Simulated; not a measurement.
# A two-dimensional sheet of InP of the honeycomb type: buckling against lattice constant

Program: an electronic-structure code. Level of theory: DFT r2SCAN, scalar-relativistic, plane waves, PAW. These are calculated values, not measurements.

## (1) The system as given

Symmetry: P3m1, No. 156, trigonal system. Conventional cell: a = 4.226 Å, b = 4.226 Å, c = 28.000 Å, α = 90.00°, β = 90.00°, γ = 120.00°. In (site symmetry 3m) has 3 P at 2.49 Å as nearest neighbours. P (site symmetry 3m) is surrounded by 3 In at 2.49 Å.

As a file:

```
CELL_PARAMETERS angstrom
4.22567 0.00000 0.00000
-2.11284 3.65954 0.00000
0.00000 0.00000 28.00000
ATOMIC_POSITIONS crystal
In 0.33333 0.66667 0.50889
P 0.66667 0.33333 0.49111
```

## (4) The grid

Atoms count from 1 in the order of the input.

The lattice constant and the buckling of a sheet are varied, nothing relaxed.

- lattice constant a of the sheet (both vectors scaled alike): 8 values from 3.935 to 4.407 Å
- buckling: height of In1 above P2: 8 values from 0.000 to 1.000 Å

Nothing else is relaxed. Points are written as (first, second).

(The set-up runs are not shown.)

## (5) The run at (4.070 Å, 0.000 Å)

The sheet is isolated along c: the input cuts the Coulomb interaction between periodic copies.

Input file input.yaml:

```yaml
crystal:
  lattice:
    - [4.07, 0.0, 0.0]
    - [-2.035, 3.5247233934, 0.0]
    - [0.0, 0.0, 28.0]
  atoms:
    - { symbol: In, position: [0.3333333333, 0.6666666667, 0.5] }
    - { symbol: P, position: [0.6666666667, 0.3333333333, 0.5] }
  periodic: [true, true, false]
basis:
  ecutwfc: 500
kpoints:
  mp_grid: { grid: [9, 9, 1] }
hamiltonian:
  xc: r2scan
scf:
  occupations: { method: gaussian, width: 0.02 }
output:
  forces: true
  stress: true
  eigenvalues: true
```

Started as:

```console
dft run input.yaml --threads 1 --pin off --max-ram 3072MiB --backend cpu --events-out ev --progress --plain --runs-dir out
```

What time and memory should one allow on 1 thread of Intel Xeon Platinum 8488C (Sapphire Rapids), shared host?

About 16 s, with a peak of 1.3 GiB.
